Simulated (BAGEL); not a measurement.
**PBE0/6-31G(d) (density fitting with qzvpp-jkfit, spherical functions) run of C3H5Si− (SMILES C#CC[SiH2-])**

What is the energy change on altering one bond length of C3H5Si− at PBE0/6-31G* (density fitting with qzvpp-jkfit, spherical functions)? 

The results are computed with BAGEL 1.2.2.

3 further runs of the same task are left out: 1 that didn't finish, 2 set aside as unsound or not needed. Runs told in other sessions of the task aren't counted.

### Step 1. The molecule

C3H5Si− has 9 atoms, charge -1, and is taken as a singlet. SMILES: `C#CC[SiH2-]`. Geometry: relaxed at GFN2-xTB. This is one conformer, not always the lowest.

Bond lengths: C1–C2 1.202 Å, C2–C3 1.423 Å, C3–Si4 1.943 Å, C1–H5 1.051 Å, C3–H6 1.097 Å, C3–H7 1.100 Å, Si4–H8 1.494 Å, Si4–H9 1.485 Å. Some angles: C1–C2–C3 177.8°, C2–C3–Si4 111.6°, C2–C1–H5 176.9°, C2–C3–H6 109.6°, C2–C3–H7 109.0°, Si4–C3–H6 107.6°, Si4–C3–H7 111.5°, C3–Si4–H8 98.4°, C3–Si4–H9 100.7°, H6–C3–H7 107.6°.

### Step 2. The energy at PBE0/6-31G(d) (density fitting with qzvpp-jkfit, spherical functions)

The input, input.json:

```json
{ "bagel": [

{
  "title": "molecule",
  "basis": "6-31gs.json",
  "df_basis": "qzvpp-jkfit",
  "angstrom": true,
  "geometry": [
    { "atom": "C", "xyz": [      -0.356920,       1.729970,      -1.411100 ] },
    { "atom": "C", "xyz": [       0.111590,       0.815270,      -0.787730 ] },
    { "atom": "C", "xyz": [       0.635400,      -0.252570,      -0.006590 ] },
    { "atom": "Si", "xyz": [      -0.779990,      -1.377550,       0.705870 ] },
    { "atom": "H", "xyz": [      -0.812720,       2.498540,      -1.964970 ] },
    { "atom": "H", "xyz": [       1.277610,      -0.884700,      -0.632340 ] },
    { "atom": "H", "xyz": [       1.261580,       0.164970,       0.796260 ] },
    { "atom": "H", "xyz": [       0.052250,      -2.237020,       1.600740 ] },
    { "atom": "H", "xyz": [      -1.388790,      -0.456890,       1.699870 ] }
  ]
},

{ "title": "ks", "xc_func": "pbe0", "charge": -1 },

{ "title": "print", "file": "orbitals.molden", "orbitals": true }

]}
```

The basis set 6-31G* is read from a file made from the Basis Set Exchange's data (not shown).

Launch:

```bash
$ BAGEL_NUM_THREADS=1 BAGEL input.json > input.out
```

The log of the run:

```text
* using 1 threads per process

  ===============================================================
  ===============================================================

  *** Geometry ***

  { "atom" : "C", "xyz" : [     -0.674481,      3.269170,     -2.666593 ] },
  { "atom" : "C", "xyz" : [      0.210875,      1.540637,     -1.488594 ] },
  { "atom" : "C", "xyz" : [      1.200732,     -0.477288,     -0.012453 ] },
  { "atom" : "Si", "xyz" : [     -1.473967,     -2.603192,      1.333901 ] },
  { "atom" : "H", "xyz" : [     -1.535818,      4.721556,     -3.713255 ] },
  { "atom" : "H", "xyz" : [      2.414333,     -1.671841,     -1.194949 ] },
  { "atom" : "H", "xyz" : [      2.384041,      0.311748,      1.504713 ] },
  { "atom" : "H", "xyz" : [      0.098738,     -4.227355,      3.024960 ] },
  { "atom" : "H", "xyz" : [     -2.624433,     -0.863397,      3.212289 ] },

  Number of auxiliary basis functions:      443

  Since a DF basis is specified, we compute 2- and 3-index integrals:
    o Being stored without compression. Storage requirement is 0.017 GB

  Number of basis functions:       70
  Number of electrons      :       37

    * METHOD: MOLECULE                             0.19

  *** Kohn-Sham DFT ***

    * Removing 15327 points whose weight is below 1.00e-10
    * Grid points: 118827

  === Nuclear Repulsion ===
   127.8812250205

       - DIIS with orbital gradients will be used.

  === KS iteration (pbe0 / 6-31gs.json) ===
      0       -377.53688548          0.15836462           0.29
      1       -368.77413743          0.14888622           0.27
      2       -367.18423625          0.22104224           0.27
      3       -396.98902060          0.10908632           0.28
      4       -399.46697853          0.09712662           0.28
      5       -405.45523982          0.05093395           0.27
      6       -405.42781203          0.05016598           0.28
      7       -406.17141303          0.02879764           0.27
      8       -406.42243190          0.00475332           0.28
      9       -406.43094009          0.00255939           0.27
     10       -406.43292129          0.00052950           0.28
     11       -406.43300832          0.00006739           0.28
     12       -406.43300982          0.00001280           0.27
     13       -406.43300989          0.00000547           0.27
     14       -406.43300990          0.00000177           0.28
     15       -406.43300990          0.00000071           0.28
     16       -406.43300990          0.00000016           0.28
     17       -406.43300990          0.00000006           0.27
     18       -406.43300990          0.00000002           0.28
     19       -406.43300990          0.00000000           0.27
    * SCF iteration converged.

    * Permanent dipole moment:
           (   -1.237117,    -1.618747,     0.647169) a.u.

    * METHOD: KS                                   6.12

    * METHOD: PRINT                                0.01

  ===============================================================
```

It took 6.6 s on 1 thread of Arm Neoverse V1, shared host; peak memory 0.4 GiB.

### Step 3. The distorted shape, same level

The input, input.json:

```json
{ "bagel" : [

{
  "title" : "molecule",
  "basis" : "6-31gs.json",
  "df_basis" : "qzvpp-jkfit",
  "angstrom" : "true",
  "geometry" : [
    { "atom" : "C", "xyz" : [   -0.052535,    1.269663,   -1.908075 ] },
    { "atom" : "C", "xyz" : [    0.415975,    0.354963,   -1.284705 ] },
    { "atom" : "C", "xyz" : [    0.939785,   -0.712877,   -0.503565 ] },
    { "atom" : "Si", "xyz" : [   -0.475605,   -1.837857,    0.208895 ] },
    { "atom" : "H", "xyz" : [   -0.508335,    2.038233,   -2.461945 ] },
    { "atom" : "H", "xyz" : [    1.581995,   -1.345007,   -1.129315 ] },
    { "atom" : "H", "xyz" : [    1.565965,   -0.295337,    0.299285 ] },
    { "atom" : "H", "xyz" : [    0.356635,   -2.697327,    1.103765 ] },
    { "atom" : "H", "xyz" : [   -1.388790,   -0.456890,    1.699870 ] }
  ]
},
{
  "title" : "ks",
  "xc_func" : "pbe0",
  "charge" : -1
},
{
  "title" : "print",
  "file" : "orbitals.molden",
  "orbitals" : "true"
}

]}
```

The basis set 6-31G* is read from a file made from the Basis Set Exchange's data (not shown).

Launch:

```bash
$ BAGEL_NUM_THREADS=1 BAGEL input.json > input.out
```

The log of the run:

```text
* using 1 threads per process

  ===============================================================
  ===============================================================

  *** Geometry ***

  { "atom" : "C", "xyz" : [     -0.099277,      2.399315,     -3.605739 ] },
  { "atom" : "C", "xyz" : [      0.786079,      0.670783,     -2.427741 ] },
  { "atom" : "C", "xyz" : [      1.775936,     -1.347142,     -0.951600 ] },
  { "atom" : "Si", "xyz" : [     -0.898763,     -3.473046,      0.394754 ] },
  { "atom" : "H", "xyz" : [     -0.960614,      3.851702,     -4.652402 ] },
  { "atom" : "H", "xyz" : [      2.989537,     -2.541695,     -2.134096 ] },
  { "atom" : "H", "xyz" : [      2.959245,     -0.558106,      0.565567 ] },
  { "atom" : "H", "xyz" : [      0.673942,     -5.097209,      2.085814 ] },
  { "atom" : "H", "xyz" : [     -2.624433,     -0.863397,      3.212289 ] },

  Number of auxiliary basis functions:      443

  Since a DF basis is specified, we compute 2- and 3-index integrals:
    o Being stored without compression. Storage requirement is 0.017 GB

  Number of basis functions:       70
  Number of electrons      :       37

    * METHOD: MOLECULE                             0.19

  *** Kohn-Sham DFT ***

    * Removing 14863 points whose weight is below 1.00e-10
    * Grid points: 119291

  === Nuclear Repulsion ===
   125.7450043969

       - DIIS with orbital gradients will be used.

  === KS iteration (pbe0 / 6-31gs.json) ===
      0       -377.15677843          0.15644822           0.30
      1       -368.40058830          0.14843502           0.28
      2       -367.26782256          0.22136956           0.28
      3       -396.00792286          0.11283978           0.28
      4       -399.04882681          0.09786894           0.28
      5       -405.20167729          0.05442832           0.28
      6       -405.32525085          0.05181023           0.28
      7       -406.05432578          0.03220643           0.28
      8       -406.36947458          0.00631763           0.28
      9       -406.38293862          0.00342200           0.28
     10       -406.38680780          0.00057432           0.28
     11       -406.38691594          0.00008837           0.28
     12       -406.38691864          0.00002792           0.28
     13       -406.38691894          0.00001207           0.28
     14       -406.38691899          0.00000391           0.28
     15       -406.38691899          0.00000086           0.28
     16       -406.38691899          0.00000018           0.28
     17       -406.38691899          0.00000011           0.28
     18       -406.38691899          0.00000003           0.28
     19       -406.38691899          0.00000001           0.28
    * SCF iteration converged.

    * Permanent dipole moment:
           (   -1.686498,    -1.065283,     1.388405) a.u.

    * METHOD: KS                                   6.19

    * METHOD: PRINT                                0.01

  ===============================================================
```

Run time: 6.6 s. Hardware: 1 thread of Arm Neoverse V1, shared host; peak memory 0.4 GiB.

### Step 4. Results

At PBE0/6-31G* (density fitting with qzvpp-jkfit, spherical functions):

```
                                                              quantity          value
                                             first shape: total energy  -406.43301 Eh
                                              first shape: HOMO energy        0.86 eV
                                              first shape: LUMO energy        6.19 eV
    first shape: HOMO–LUMO gap (to an unbound level, set by the basis)        5.33 eV
                                         distorted shape: total energy  -406.38692 Eh
                                          distorted shape: HOMO energy        0.27 eV
                                          distorted shape: LUMO energy        5.18 eV
distorted shape: HOMO–LUMO gap (to an unbound level, set by the basis)        4.91 eV
    energy change with the Si4–H9 bond stretched from 1.485 to 2.228 Å       1.254 eV
```

In words: With the Si4–H9 bond stretched from 1.485 to 2.228 Å the energy rises by 1.25 eV (121 kJ/mol). The first shape isn't relaxed at this level, so the change isn't measured from a minimum. The HOMO (first shape) lies at positive energy, 0.86 eV, from the functional's self-interaction, a short basis or an electron that isn't bound; only total energies against the neutral tell. The HOMO (distorted shape) lies at positive energy, 0.27 eV, from the functional's self-interaction, a short basis or an electron that isn't bound; only total energies against the neutral tell.
